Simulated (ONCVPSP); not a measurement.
# An ONCV potential for Cl, from input to tests

Aim: build the potential from the settings below, then test how well it stands in for the atom: other configurations, scattering, ghost states and the plane-wave cutoff that it needs.

The numbers are computed with ONCVPSP 4.0.1.1 (patched build) (PBE, scalar-relativistic, spin-unpolarised reference atom).

## 1. The atom and the settings

The settings as typed:

```json
{
  "element": "chlorine (Cl, Z = 17)",
  "type": "optimised norm-conserving Vanderbilt (ONCV)",
  "frozen core": "[Ne]",
  "valence charge": "7",
  "reference configuration": "3s2 3p5",
  "partial waves": "3s: rc 1.12 bohr, ncon 5, nbas 10, qcut 5.3 1/bohr, local; 3p: rc 1.16 bohr, ncon 4, nbas 7, qcut 7.3 1/bohr, 2 projectors, debl 0.8 Ha; d scattering state at 0.35 Ha: rc 1.26 bohr, ncon 3, nbas 6, qcut 6.1 1/bohr, 1 projector",
  "local potential": "the s channel",
  "core correction": "not asked for"
}
```

The nodes and maxima of the atom's own shells, from an earlier all-electron run, set the scale for the radii.

All-electron outer shells of the reference configuration (PBE, scalar-relativistic, ld1.x):

```tsv
shell	level (eV)	outermost node (bohr)	outermost maximum (bohr)
2s	-252.70	0.12	0.36
2p	-191.63	–	0.30
3s	-20.69	0.55	1.29
3p	-8.59	0.53	1.43
```

## 2. Generation

Cl.dat reads:

```
# ATOM AND REFERENCE CONFIGURATION
# atsym  z   nc   nv     iexc    psfile
  Cl 17.00    3    2        4      upf
#
#   n    l    f
    1    0    2.00
    2    0    2.00
    2    1    6.00
    3    0    2.00
    3    1    5.00
#
# PSEUDOPOTENTIAL AND OPTIMIZATION
# lmax
    2
#
#   l,   rc,      ep,       ncon, nbas, qcut
    0    1.12    0.00    5   10    5.30
    1    1.16    0.00    4    7    7.30
    2    1.26    0.35    3    6    6.10
#
# LOCAL POTENTIAL
# lloc, lpopt,  rc(5),   dvloc0
    0    5    1.12    0.00
#
# VANDERBILT-KLEINMAN-BYLANDER PROJECTORs
# l, nproj, debl
    0    0    1.30
    1    2    0.80
    2    1    1.60
#
# MODEL CORE CHARGE
# icmod, fcfact, rcfact
    0    0.00    0.00
#
# LOG DERIVATIVE ANALYSIS
# epsh1, epsh2, depsh
   -2.00    5.00    0.02
#
# OUTPUT GRID
# rlmax, drl
    6.00    0.01
#
# TEST CONFIGURATIONS
# ncnf
    4
# nvcnf
#   n    l    f
    2
    3    0    2.00
    3    1    4.00
#
    2
    3    0    2.00
    3    1    3.00
#
    2
    3    0    2.00
    3    1    2.00
#
    2
    3    0    2.00
    3    1    1.00
#
```

Started as:

```sh
$ oncvpsp.x < Cl.dat > Cl.out
```

Output in Cl.out (without the consistency checks and plot data):

```text
ONCVPSP  (Optimized Norm-Conservinng Vanderbilt PSeudopotential)
scalar-relativistic version 4.0.1.1, modified

#   n    l    f        energy (Ha)
    1    0    2.00    -1.0110868E+02
    2    0    2.00    -9.2864454E+00
    2    1    6.00    -7.0422518E+00
    3    0    2.00    -7.6041725E-01
    3    1    5.00    -3.1586689E-01

Reference configufation results
  iterations    23
  all-electron total energy (Ha)   -4.61433302D+02

Begin loop to  construct optimized pseudo wave functions
and semi-local pseudopoentials for all angular momenta

Calculating optimized projector #   1

 for l=   0

    Fraction of norm inside rc  0.244936
    Optimizing pswf for qcut=   5.28 a_B^-1,  ecut=  13.96 Ha
    Residual kinetic energy error=  2.78D-03 Ha

    Energy error per electron        Cutoff
         Ha          eV             Ha
         0.01000     0.27211       10.75
         0.00100     0.02721       48.97
         0.00010     0.00272      218.73
         0.00001     0.00027      248.77

   Wellstate for l =  1  n =  4
     eigenvalue =   0.4841
     asymptotic potential =   0.9841
     half-point radius =  4.7443

Calculating optimized projector #   1

 for l=   1

    Fraction of norm inside rc  0.187193
    Optimizing pswf for qcut=   7.29 a_B^-1,  ecut=  26.56 Ha
    Residual kinetic energy error=  3.10D-04 Ha

    Energy error per electron        Cutoff
         Ha          eV             Ha
         0.01000     0.27211        5.20
         0.00100     0.02721        8.38
         0.00010     0.00272       86.94
         0.00001     0.00027      112.08

Calculating optimized projector #   2

 for l=   1

    Fraction of norm inside rc  0.069513
    Optimizing pswf for qcut=   7.29 a_B^-1,  ecut=  26.56 Ha
    Residual kinetic energy error=  1.34D-03 Ha

    Energy error per electron        Cutoff
         Ha          eV             Ha
         0.01000     0.27211        5.09
         0.00100     0.02721       30.42
         0.00010     0.00272      113.25
         0.00001     0.00027      144.90

   Wellstate for l =  2  n =  3
     eigenvalue =   0.3500
     asymptotic potential =   0.8500
     half-point radius =  3.7382

Calculating optimized projector #   1

 for l=   2

    Fraction of norm inside rc  0.151835
    Optimizing pswf for qcut=   6.11 a_B^-1,  ecut=  18.68 Ha
    Residual kinetic energy error=  6.94D-03 Ha

    Energy error per electron        Cutoff
         Ha          eV             Ha
         0.01000     0.27211       17.29
         0.00100     0.02721       62.46
         0.00010     0.00272       95.03

Construct Vanderbilt / Kleinmman-Bylander projectors

B matrix Hermiticity error, ll=   1
   1   2    3.2028E-05

  Orthonormal projector coefficients -1.0824E+02 -4.0116E+00

Pseudoatom total energy  -14.921276

Diagnostic tests using Vanderbilt-Kleinman-Bylander pseudopotentials
  1 or more projectors used as specified by nproj input data

   l    rcore       rmatch      e in        delta e   norm test  slope test

   0   1.1255352   1.1597089  -0.7604173  -0.0000054   1.0000028   0.9999830

   1   1.1666671   1.2020897  -0.3158669   0.0000072   1.0000453   1.0000279
   1   1.1666671   1.2020897   0.4841331   0.0000254   1.0001643   1.0001643

   2   1.2610163   1.2993035   0.3500000  -0.0004518   0.9999979   0.9999979

 Testing for bound ghosts
   n   l    E NL Schr. Eq   E Basis Diag.   E Cutoff

       1                      -54.999853    161.63  WARNING - GHOST(-)
   2   1       -0.315860       -0.257832    161.63

 Testing for highly-localized positive-energy ghosts
       l    <radius>/rc     E Basis Diag.   E Cutoff

Test configuration 0

   n   l     f        eae           eps        diff
   1   0  2.0000 -101.10868280
   2   0  2.0000   -9.28644538
   2   1  6.0000   -7.04225176
   3   0  2.0000   -0.76041725   -0.76042261   -5.35D-06
   3   1  5.0000   -0.31586689   -0.31585970    7.19D-06

    Total energies and differences
      AE_ref= -4.61433302D+02  AE_tst= -4.61433302D+02  dif=  0.00D+00
      PS_ref= -1.49212763D+01  PS_tst= -1.49212763D+01  dif=  7.11D-15
      PSP excitation error= -7.11D-15

Test configuration 1

   n   l     f        eae           eps        diff
   1   0  2.0000 -101.58997250
   2   0  2.0000   -9.75782389
   2   1  6.0000   -7.51474620
   3   0  2.0000   -1.17943899   -1.17927466    1.64D-04
   3   1  4.0000   -0.71388463   -0.71372958    1.55D-04

    Total energies and differences
      AE_ref= -4.61433302D+02  AE_tst= -4.60923400D+02  dif=  5.10D-01
      PS_ref= -1.49212763D+01  PS_tst= -1.44113863D+01  dif=  5.10D-01
      PSP excitation error=  1.28D-05

Test configuration 2

   n   l     f        eae           eps        diff
   1   0  2.0000 -102.16287788
   2   0  2.0000  -10.31132582
   2   1  6.0000   -8.07035097
   3   0  2.0000   -1.65066312   -1.64989336    7.70D-04
   3   1  3.0000   -1.16439521   -1.16360205    7.93D-04

    Total energies and differences
      AE_ref= -4.61433302D+02  AE_tst= -4.59988241D+02  dif=  1.45D+00
      PS_ref= -1.49212763D+01  PS_tst= -1.34765711D+01  dif=  1.44D+00
      PSP excitation error=  3.56D-04

Test configuration 3

   n   l     f        eae           eps        diff
   1   0  2.0000 -102.81896836
   2   0  2.0000  -10.93703232
   2   1  6.0000   -8.69929363
   3   0  2.0000   -2.16371979   -2.16150929    2.21D-03
   3   1  2.0000   -1.65791535   -1.65549690    2.42D-03

    Total energies and differences
      AE_ref= -4.61433302D+02  AE_tst= -4.58580469D+02  dif=  2.85D+00
      PS_ref= -1.49212763D+01  PS_tst= -1.20701976D+01  dif=  2.85D+00
      PSP excitation error=  1.75D-03

Test configuration 4

   n   l     f        eae           eps        diff
   1   0  2.0000 -103.55345251
   2   0  2.0000  -11.62888412
   2   1  6.0000   -9.39564964
   3   0  2.0000   -2.71129017   -2.70618708    5.10D-03
   3   1  1.0000   -2.18760453   -2.18181900    5.79D-03

    Total energies and differences
      AE_ref= -4.61433302D+02  AE_tst= -4.56660580D+02  dif=  4.77D+00
      PS_ref= -1.49212763D+01  PS_tst= -1.01540928D+01  dif=  4.77D+00
      PSP excitation error=  5.54D-03
```

It took 3 s on 1 thread of Neoverse-N1, shared host.

All-electron and pseudo partial waves u(r) = r·R(r), from the program's wave files:

| r (bohr) | 3p AE | 3p PS |
| --- | --- | --- |
| 0.063 | -0.1039 | 0.0043 |
| 0.126 | -0.2489 | 0.0168 |
| 0.189 | -0.3381 | 0.0369 |
| 0.252 | -0.3592 | 0.0637 |
| 0.315 | -0.3242 | 0.0968 |
| 0.378 | -0.2505 | 0.1359 |
| 0.441 | -0.1534 | 0.1809 |
| 0.504 | -0.0449 | 0.2309 |
| 0.567 | 0.0665 | 0.2843 |
| 0.630 | 0.1749 | 0.3393 |
| 0.693 | 0.2765 | 0.3940 |
| 0.756 | 0.3691 | 0.4473 |
| 0.819 | 0.4516 | 0.4987 |
| 0.882 | 0.5239 | 0.5484 |
| 0.945 | 0.5860 | 0.5962 |
| 1.008 | 0.6381 | 0.6410 |
| 1.071 | 0.6806 | 0.6810 |
| 1.134 | 0.7142 | 0.7142 |
| 1.197 | 0.7397 | 0.7397 |
| 1.260 | 0.7578 | 0.7578 |
| 1.323 | 0.7694 | 0.7694 |
| 1.386 | 0.7753 | 0.7753 |
| 1.449 | 0.7763 | 0.7762 |
| 1.512 | 0.7729 | 0.7729 |
| 1.575 | 0.7659 | 0.7659 |
| 1.638 | 0.7559 | 0.7558 |

## 3. The configuration tests of the same run

Energies count from the reference configuration 3s2 3p5; the error is all-electron less pseudo.

| valence configuration | charge | ΔE all-electron (eV) | error AE − PS (meV) |
| --- | --- | --- | --- |
| 3s2 3p4 | +1 | 13.875 | +0.3 |
| 3s2 3p3 | +2 | 39.322 | +9.7 |
| 3s2 3p2 | +3 | 77.629 | +48 |
| 3s2 3p1 | +4 | 129.872 | +151 |

## 4. Scattering by logarithmic derivatives

Taken from the files of the generation run. The phase is arctan(r·R′/R) of the radial function R, unwrapped, with energies in Ha. A pole is an energy at which the radial function vanishes at the test radius. The pseudo phase is shifted by a multiple of π to meet the all-electron one at the reference energy. Levels narrower than the energy grid can be missing from the poles. The last column is the largest difference on the grid between −0.5 and +0.5 Ha.

| channel | radius (bohr) | reference (Ha) | poles AE | poles PS | window around the reference with phases within 0.05 rad (Ha) | largest difference near zero (rad) |
| --- | --- | --- | --- | --- | --- | --- |
| s | 1.14 | -0.76 | none | 4.79 | below 4.2 | 0.009 |
| p | 1.18 | -0.32 | none | none | the whole range | 0.000 |
| d | 1.28 | 0.35 | 3.87 | 4.33 | below 4.4 | 0.004 |

Phases (rad) along the scan:

| E (Ha) | s AE | s PS | d AE | d PS |
| --- | --- | --- | --- | --- |
| -1.98 | 0.326 | 0.310 | 0.980 | 0.986 |
| -1.62 | 0.103 | 0.094 | 0.902 | 0.908 |
| -1.26 | -0.143 | -0.147 | 0.796 | 0.802 |
| -0.90 | -0.388 | -0.389 | 0.648 | 0.654 |
| -0.54 | -0.606 | -0.606 | 0.437 | 0.442 |
| -0.18 | -0.785 | -0.788 | 0.145 | 0.147 |
| 0.18 | -0.926 | -0.933 | -0.212 | -0.212 |
| 0.54 | -1.038 | -1.048 | -0.561 | -0.561 |
| 0.90 | -1.125 | -1.140 | -0.839 | -0.836 |
| 1.26 | -1.196 | -1.214 | -1.038 | -1.032 |
| 1.62 | -1.253 | -1.274 | -1.179 | -1.170 |
| 1.98 | -1.301 | -1.325 | -1.283 | -1.270 |
| 2.34 | -1.341 | -1.369 | -1.361 | -1.345 |
| 2.70 | -1.376 | -1.407 | -1.424 | -1.404 |
| 3.06 | -1.405 | -1.441 | -1.476 | -1.451 |
| 3.42 | -1.432 | -1.471 | -1.521 | -1.491 |
| 3.78 | -1.455 | -1.499 | -1.562 | -1.526 |
| 4.14 | -1.477 | -1.526 | -1.599 | -1.556 |
| 4.50 | -1.496 | -1.551 | -1.636 | -1.583 |
| 4.86 | -1.514 | -1.575 | -1.674 | -1.609 |

## 5. Plane-wave cutoff and ghosts

Read off the output, the cutoffs (Ha) at which the residual kinetic energy of the hardest occupied pseudo-wave falls to 1 and 0.1 mHa per electron: 49 Ha and 219 Ha.

The program's own ghost test: GHOST(-) flagged for p at -1496.6 eV; no localised positive-energy state flagged.

Cutoff (Ha) at which the first wave of each channel reaches a given error (Ha per electron):

| error | s | p | d |
| --- | --- | --- | --- |
| 1.0e-02 | 10.7 | 5.2 | 17.3 |
| 3.2e-03 | 13.9 | 6.5 | 22.8 |
| 1.0e-03 | 49.0 | 8.4 | 62.5 |
| 3.2e-04 | 181.5 | 25.7 | 79.0 |
| 1.0e-04 | 218.7 | 86.9 | 95.0 |
| 3.2e-05 | 235.7 | 102.2 | 127.2 |

## 6. Results

| quantity | value |
| --- | --- |
| cutoffs for 1 and 0.1 mHa per electron, occupied waves | 49 Ha and 219 Ha |
| bound ghosts | p at -1496.62 eV |
| GHOST(+) flags | none at low energy |
| largest test error (AE − PS) | +151 meV, for 3s2 3p1 |
| largest phase difference near zero energy, channels read | 0.009 rad |

**Reading.** It has a bound ghost (p), a state that the atom doesn't have, and that rules the file out. The worst unpolarised test, 3s2 3p1, is off by 151 meV on 129.9 eV; by total energies transferability rates as fair for so large an energy. That test lies far up in energy; among those under 40 eV, nearer to bonding, the largest error is 9.7 meV. The potential is hard: the looser tolerance needs 49 Ha. The tighter tolerance needs 219 Ha, and converged work needs a cutoff nearer that. At the looser tolerance the 3s wave is the slowest; 3p needs 8 Ha. That counts occupied waves only; other projectors can need more. Near zero energy the phases of the channels with partial waves agree within 0.009 rad.
